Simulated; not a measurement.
# CsY6: from a guess to a relaxed structure, part 3 of 3

The task: take a trial cell of CsY6 to zero force and stress.

DFT PBE, scalar-relativistic, plane waves, PAW. Earlier steps stand in the parts before.

## (4) Final relaxation

The end of the coarse run is made exact in the group found at a tolerance of 0.06 Å and reduced to its primitive cell.

input.yaml reads:

```yaml
crystal:
  lattice:
    - [8.0043573002, 0.0, 0.0]
    - [0.0, 8.0043573002, 0.0]
    - [0.0, 0.0, 8.0043573002]
  atoms:
    - { symbol: Cs, position: [0.0, 0.0, 0.0] }
    - { symbol: "Y", position: [0.5, 0.5, 0.2095038742] }
    - { symbol: "Y", position: [0.5, 0.5, 0.7904961258] }
    - { symbol: "Y", position: [0.2095038742, 0.5, 0.5] }
    - { symbol: "Y", position: [0.7904961258, 0.5, 0.5] }
    - { symbol: "Y", position: [0.5, 0.2095038742, 0.5] }
    - { symbol: "Y", position: [0.5, 0.7904961258, 0.5] }
basis:
  ecutwfc: 420
kpoints:
  mp_grid: { grid: [6, 6, 6] }
hamiltonian:
  xc: pbe
scf:
  occupations: { method: gaussian, width: 0.1 }
output:
  forces: true
  stress: true
  eigenvalues: true
relax:
  adjacent_minimum: "off"
  f_tol: 0.01
  max_steps: 80
  cell: { stress_tol: 0.05 }
```

Run with:

```bash
dft run input.yaml --threads 1 --pin off --max-ram 2048MiB --backend cpu --events-out ev --progress --plain --runs-dir out
```

Output:

```text
Warning: RAYON_NUM_THREADS=1 ignored (pool sized by the plan → 1); use --threads N
Engine: dft, aarch64-unknown-linux-gnu
Pseudopotentials: kind: paw
Pseudopotential: Cs, paw, valence charge 9, recommended cutoff 420 eV (normal), Cs.paw
Pseudopotential: Y, paw, valence charge 11, recommended cutoff 420 eV (normal), Y.paw
Functional definition: PBE
  parameter kappa = 0.804
  parameter beta = 0.06672455060314922
  exchange = pbe_x(kappa = kappa, mu = beta*pi^2/3)
  correlation = pbe_c(beta = beta)
Crystal: 7 atoms, lattice volume = 512.837 Å³
Basis set: ecut = 420 eV, 9939 PW (Γ), exchange–correlation on 108×108×108 points (8 copies of the dense FFT grid, shifted against one another)
Bands: 45, of which v1, the nominal top of the filled ones, is band 38 counted from 1 (37 counted from 0)
Symmetry: 48 space group operations
Space group: Pm-3m (ITA 221), of the structure as read, at distance tolerance 8.0e-5 Å
k-points: 20 of 216
Non-local potential: Cs, projectors of the file, l = 0: 3, l = 1: 2, l = 2: 2, l = 3: 2
Non-local potential: Y, projectors of the file, l = 0: 3, l = 1: 2, l = 2: 2, l = 3: 1
PAW form: soft (Blöchl's): semilocal exchange-correlation on the pseudo side does not see the compensation charge
PAW one-centre angular grid: Cs, 194 points (default); XC on 64 Gauss nodes
PAW one-centre angular grid: Y, 590 points (default); XC on 64 Gauss nodes
Initial density: superposition of atomic densities (neutral atoms: chi_scale 0, normalization atom), corrected by the library's trained network
Initial wavefunctions: pseudopotential atomic-orbital guess
Functional: x = pbe(κ = 0.804, μ = 0.2195149727645171), c = pbe(β = 0.06672455060314922)
SCF iter   1: F=—  HF=-28752.918357 eV  |F-HF|=—  |Δ(HF+E_count)|=         —  Δρ=4.48e-3  dr2=2.51e-1  ethr=1.77e-3  ⟨swp⟩=7.6  Hψ=3501  notcnv=0
preconditioner: auto → LDOS  [metal: Δε(μ)=0.005 eV  Ē_g=1.278 eV  σ=0.100 eV  W_gap=0.03  n_scr=80 (ndim 8)  ℏωp=7.1 eV  f_vac=0.154  D(μ)=25.80/eV (n_scr^D=250)  β→1.0]
SCF iter   2: F=—  HF=-28752.937193 eV  |F-HF|=—  |Δ(HF+E_count)|=   1.88e-2  Δρ=1.56e-3  dr2=1.60e-2  ethr=3.34e-4  ⟨swp⟩=2.1  Hψ=1385  notcnv=0
SCF iter   3: F=—  HF=-28752.956481 eV  |F-HF|=—  |Δ(HF+E_count)|=   1.93e-2  Δρ=9.84e-4  dr2=1.11e-2  ethr=2.14e-5  ⟨swp⟩=2.7  Hψ=1616  notcnv=0
SCF iter   4: F=—  HF=-28752.955181 eV  |F-HF|=—  |Δ(HF+E_count)|=   1.30e-3  Δρ=3.13e-4  dr2=4.56e-4  ethr=1.48e-5  ⟨swp⟩=2.0  Hψ=1427  notcnv=0
SCF iter   5: F=—  HF=-28752.956316 eV  |F-HF|=—  |Δ(HF+E_count)|=   1.13e-3  Δρ=8.54e-5  dr2=3.64e-5  ethr=6.07e-7  ⟨swp⟩=3.0  Hψ=1748  notcnv=0
SCF iter   6: F=—  HF=-28752.956780 eV  |F-HF|=—  |Δ(HF+E_count)|=   4.64e-4  Δρ=2.97e-5  dr2=5.92e-6  ethr=4.85e-8  ⟨swp⟩=2.3  Hψ=1561  notcnv=0
SCF iter   7: F=—  HF=-28752.956785 eV  |F-HF|=—  |Δ(HF+E_count)|=   4.65e-6  Δρ=1.03e-5  dr2=8.55e-7  ethr=7.90e-9  ⟨swp⟩=2.6  Hψ=1665  notcnv=0
SCF iter   8: F=-28752.956785 eV  HF=-28752.956785 eV  |F-HF|=7.77e-8  |Δ(HF+E_count)|=   4.41e-7  Δρ=3.43e-6  dr2=3.84e-8  ethr=1.33e-10  ⟨swp⟩=7.3  Hψ=4161  notcnv=0
SCF 1 converged in 8 iterations: F = -28752.956785 eV  dr2 = 3.84e-8
relax step   1: F+E_penalty+E_count = -28752.95678503 eV  Δ(F+E_penalty+E_count) = +0.000e0 eV  max|allowed force component| = 5.832e-3 eV/Å  Δτ_max = 0.0000 Å  P = -0.010 GPa  Ω = 512.837 Å³  (8 SCF iters, dr2 threshold 1.00e-7 eV, accepted)
Initial density: handed on by an earlier stage of this run
Initial wavefunctions: pseudopotential atomic-orbital guess (no wavefunctions were taken with the density)
iter 1 solved again at ethr=1.38e-5 eV; its pass at ethr=3.10e-3 eV (dr2=1.04e-2 eV) is discarded
SCF iter   1: F=—  HF=-28752.956357 eV  |F-HF|=—  |Δ(HF+E_count)|=         —  Δρ=5.57e-6  dr2=8.90e-7  ethr=1.38e-5  ⟨swp⟩=3.5  Hψ=5547  notcnv=0
eigensolver tolerance schedule: the retry pair's looser diagonalisation over-reported the residual by 11657.84 of it (diagonalisation noise at an unbounded share of the residual, at the tolerance the schedule requests for it); recorded, not acted on — ethr = c·dr2/N_el stays at c = 1.0e-1
preconditioner: auto → LDOS  [metal: Δε(μ)=0.002 eV  Ē_g=1.286 eV  σ=0.100 eV  W_gap=0.01  n_scr=80 (ndim 8)  ℏωp=7.1 eV  f_vac=0.130  D(μ)=26.22/eV (n_scr^D=250)  β→1.0]
SCF iter   2: F=—  HF=-28752.956785 eV  |F-HF|=—  |Δ(HF+E_count)|=   4.28e-4  Δρ=5.30e-6  dr2=6.08e-7  ethr=1.19e-9  ⟨swp⟩=4.9  Hψ=2919  notcnv=0
SCF iter   3: F=—  HF=-28752.956785 eV  |F-HF|=—  |Δ(HF+E_count)|=   8.93e-8  Δρ=2.52e-6  dr2=1.63e-7  ethr=8.11e-10  ⟨swp⟩=1.1  Hψ=903  notcnv=0
SCF iter   4: F=—  HF=-28752.956785 eV  |F-HF|=—  |Δ(HF+E_count)|=   1.08e-8  Δρ=1.39e-6  dr2=2.77e-8  ethr=2.17e-10  ⟨swp⟩=2.0  Hψ=988  notcnv=0
SCF iter   5: F=—  HF=-28752.956785 eV  |F-HF|=—  |Δ(HF+E_count)|=   2.27e-9  Δρ=3.88e-7  dr2=1.01e-9  ethr=3.69e-11  ⟨swp⟩=2.5  Hψ=1569  notcnv=0
SCF iter   6: F=—  HF=-28752.956785 eV  |F-HF|=—  |Δ(HF+E_count)|=  5.78e-10  Δρ=2.01e-7  dr2=9.17e-10  ethr=1.35e-12  ⟨swp⟩=2.2  Hψ=1593  notcnv=0
SCF iter   7: F=-28752.956785 eV  HF=-28752.956785 eV  |F-HF|=0.00e0  |Δ(HF+E_count)|=  6.55e-11  Δρ=4.84e-8  dr2=2.29e-11  ethr=1.00e-12  ⟨swp⟩=5.5  Hψ=3874  notcnv=0
SCF 2 converged in 7 iterations: F = -28752.956785 eV  dr2 = 2.29e-11
relax step   2: F+E_penalty+E_count = -28752.95678504 eV  Δ(F+E_penalty+E_count) = -1.142e-8 eV  max|allowed force component| = 5.795e-3 eV/Å  Δτ_max = 0.0000 Å  P = -0.010 GPa  Ω = 512.837 Å³  stress off target by 1.02e-2 GPa  SCF on the basis re-selected at this cell (its energy is not comparable with the rows above)  (7 SCF iters)
basis re-selected at this cell: Δ(F+E_penalty+E_count) = -1.142e-8 eV, ΔP = +0.000 GPa vs the last step (what re-selecting the basis moved, of the pressure what is left beyond the Pulay correction that the steps carried, after the strain that the cell walked since its last selection, with what the two solves' SCF thresholds leave and, on support functions, any second-order correction that the steps lacked; it is no measure of the basis error at this ecutwfc). This SCF's stress stands 1.02e-2 GPa from its target on what of the cell is left free (relax.cell.stress_tol is 5.00e-2 GPa) and its largest allowed force component is 5.79e-3 eV/Å (relax.f_tol is 1.00e-2 eV/Å): within both
SCF converged after 7 iterations
Free energy (F): -28752.956785 eV
Harris-Foulkes:  -28752.956785 eV  (|F-HF|=0.00e0)
Internal energy: -28752.825703 eV  (E = F + TS)
E sigma→0 (E₀):  -28752.891244 eV
Entropy (-TS):   -0.131082 eV (-18.726 meV/atom)
Fermi energy:    2.892905 eV
--- Per-component energies (eV) ---
  E_band       = -1251.700170
  E_kinetic    = 1966.629952
  E_local      = -7849.613013  (includes V_loc(G=0)·N_el)
  E_nonlocal   = 336.015703
  E_hartree    = 2971.367369
  E_xc         = -1202.966422
  E_vxc        = -1305.818869  (∫ρ·V_xc dr)
  E_paw        = -22019.791542  (= ΣΔE_a)
  E_vpaw       = -341.649032  (= ΣTr[D̂ρ^β])
  E_aug_tail   = 0.000017  (compensation charges beyond the density's cutoff)
  E_ewald      = -2954.467768
  E_smearing   = -0.131082  (= −TS)
  E_closure    = 0.000000  (closes the sum)
  Σ components = -28752.956785   (vs F -28752.956785, Δ=0.00e0)
--- Forces (eV/Å), atoms counted from 1 ---
  atom   1  Cs     0.00000000     0.00000000    -0.00000000
  atom   2  Y      0.00000000    -0.00000000     0.00579453
  atom   3  Y      0.00000000    -0.00000000    -0.00579453
  atom   4  Y      0.00579453    -0.00000000     0.00000000
  atom   5  Y     -0.00579453     0.00000000     0.00000000
  atom   6  Y      0.00000000     0.00579453    -0.00000000
  atom   7  Y     -0.00000000    -0.00579453    -0.00000000
  max |Σ_I F_I| component: 1.53e-17 eV/Å
--- Stress (GPa, compression-positive) ---
       -0.010172       0.000000       0.000000
        0.000000      -0.010172      -0.000000
        0.000000       0.000000      -0.010172
  P = ⅓ Tr σ = -0.0102 GPa (-0.102 kbar)
--- Band table (eV; the first three rows and the last of 20) ---
  k-point 0: bands = ["-40.1758", "-40.0917", "-40.0917", "-40.0917", "-40.0874", "-40.0874", "-20.5490", "-20.4443", "-20.3169", "-20.3169", "-20.3169", "-20.3109", "-20.3109", "-20.3109", "-20.1395", "-20.1395", "-20.1395", "-20.0379", "-20.0379", "-19.9712", "-19.9712", "-19.9712", "-19.8236", "-19.8236", "-19.8236", "-7.2150", "-7.2150", "-7.2150", "-0.4040", "1.6651", "2.1224", "2.1224", "2.1828", "2.1828", "2.1828", "2.9313", "2.9656", "2.9656", "2.9656", "3.0906", "3.0906", "3.0906", "3.5649", "3.5649", "3.8484"]
  k-point 1: bands = ["-40.1743", "-40.1019", "-40.0917", "-40.0917", "-40.0874", "-40.0788", "-20.5382", "-20.4443", "-20.3292", "-20.3231", "-20.3231", "-20.3169", "-20.3060", "-20.3060", "-20.1395", "-20.1356", "-20.1356", "-20.0379", "-20.0311", "-19.9748", "-19.9748", "-19.9712", "-19.8231", "-19.8226", "-19.8226", "-7.2151", "-7.2149", "-7.2149", "-0.3416", "1.6613", "1.7475", "2.1611", "2.1964", "2.1964", "2.5238", "2.8529", "2.9228", "2.9228", "2.9656", "3.0360", "3.1413", "3.1413", "3.5599", "3.6029", "3.7661"]
  k-point 2: bands = ["-40.1709", "-40.1123", "-40.0917", "-40.0917", "-40.0874", "-40.0717", "-20.5098", "-20.4443", "-20.3709", "-20.3298", "-20.3298", "-20.3169", "-20.3016", "-20.3016", "-20.1395", "-20.1275", "-20.1275", "-20.0379", "-20.0190", "-19.9824", "-19.9824", "-19.9712", "-19.8221", "-19.8208", "-19.8208", "-7.2155", "-7.2149", "-7.2149", "-0.1877", "1.2495", "1.8565", "2.2262", "2.2262", "2.2506", "2.6548", "2.7817", "2.8414", "2.8579", "2.8579", "3.0915", "3.2432", "3.2432", "3.5091", "3.6007", "3.6007"]
  k-point 19: bands = ["-40.1512", "-40.1167", "-40.1167", "-40.1167", "-40.0622", "-40.0622", "-20.4443", "-20.3850", "-20.3850", "-20.3850", "-20.3466", "-20.3466", "-20.3466", "-20.2864", "-20.1086", "-20.1086", "-20.1086", "-20.0030", "-20.0030", "-20.0030", "-19.9973", "-19.9973", "-19.9973", "-19.7523", "-19.7523", "-7.2155", "-7.2155", "-7.2155", "0.8673", "1.1831", "1.1831", "1.1831", "2.3795", "2.4733", "2.5909", "2.5909", "2.5909", "3.0881", "3.0881", "3.0881", "3.4654", "3.4654", "3.6721", "3.6721", "3.6721"]
--- Relaxed structure (1 steps of the walk, 1 accepted, 1 SCFs on fresh bases) ---
  F+E_penalty+E_count = -28752.95678504 eV   max|allowed force component| = 5.795e-3 eV/Å   (the final SCF, on the basis selected at the relaxed cell)
  cell:  # Å, volume = 512.8371 Å³
    - [8.0043573002, 0.0, 0.0]
    - [0.0, 8.0043573002, 0.0]
    - [0.0, 0.0, 8.0043573002]
  atoms:
    - { symbol: Cs, position: [0.0, 0.0, 0.0] }
    - { symbol: Y, position: [0.49999999999999994, 0.49999999999999994, 0.20950387419999997] }
    - { symbol: Y, position: [0.49999999999999994, 0.49999999999999994, 0.7904961257999998] }
    - { symbol: Y, position: [0.20950387419999997, 0.49999999999999994, 0.49999999999999994] }
    - { symbol: Y, position: [0.7904961257999998, 0.49999999999999994, 0.49999999999999994] }
    - { symbol: Y, position: [0.49999999999999994, 0.20950387419999997, 0.49999999999999994] }
    - { symbol: Y, position: [0.49999999999999994, 0.7904961257999998, 0.49999999999999994] }
```

It took 81 s on 1 thread of Arm Neoverse V1, shared host; peak memory 0.77 GiB.

Relaxation path:

| step | energy from step 1 (eV/cell) | largest force component (eV/Å) | pressure (GPa) | volume (Å³) |
| --- | --- | --- | --- | --- |
| 1 | 0.0000 | 0.0058 | -0.01 | 512.84 |
| 2 | 0.0000 | 0.0058 | -0.01 | 512.84 |

Step 1 is the start. Step 2 repeats the geometry before it on a plane-wave basis chosen anew for that cell, so its energy need not be comparable with the rows above.

|  | before | after | change |
| --- | --- | --- | --- |
| a (Å) | 8.004 | 8.004 | 0.0 % |
| b (Å) | 8.004 | 8.004 | 0.0 % |
| c (Å) | 8.004 | 8.004 | 0.0 % |
| volume (Å³/atom) | 73.26 | 73.26 | 0.0 % |
| shortest distance (Å) | 3.288 | 3.288 | 0.0 % |
| space group (0.01 Å) | Pm-3m | Pm-3m | same |

The run keeps the 48 symmetry operations of the start, so it could not have lowered the symmetry.

## (5) Results

This closing draws on all 3 parts. Changes of volume or cell count from the first structure of part 1.

| quantity | value |
| --- | --- |
| symmetry at the end (tolerance 0.05 Å) | space group Pm-3m (No. 221) |
| conventional cell | a = 8.004 Å, b = 8.004 Å, c = 8.004 Å, α = 90.00°, β = 90.00°, γ = 90.00° |
| volume | 73.26 Å³/atom |
| energy over the elements | +1.41 eV/atom |
| gap on the mesh | none (metal) |

The space group Pm-3m (No. 221) is kept, and the volume per atom grows by 159.3 % from the first guess. With a positive formation energy it can't be a ground state. No finished test with a distortion of lower symmetry is shown, so the end may be a saddle point.
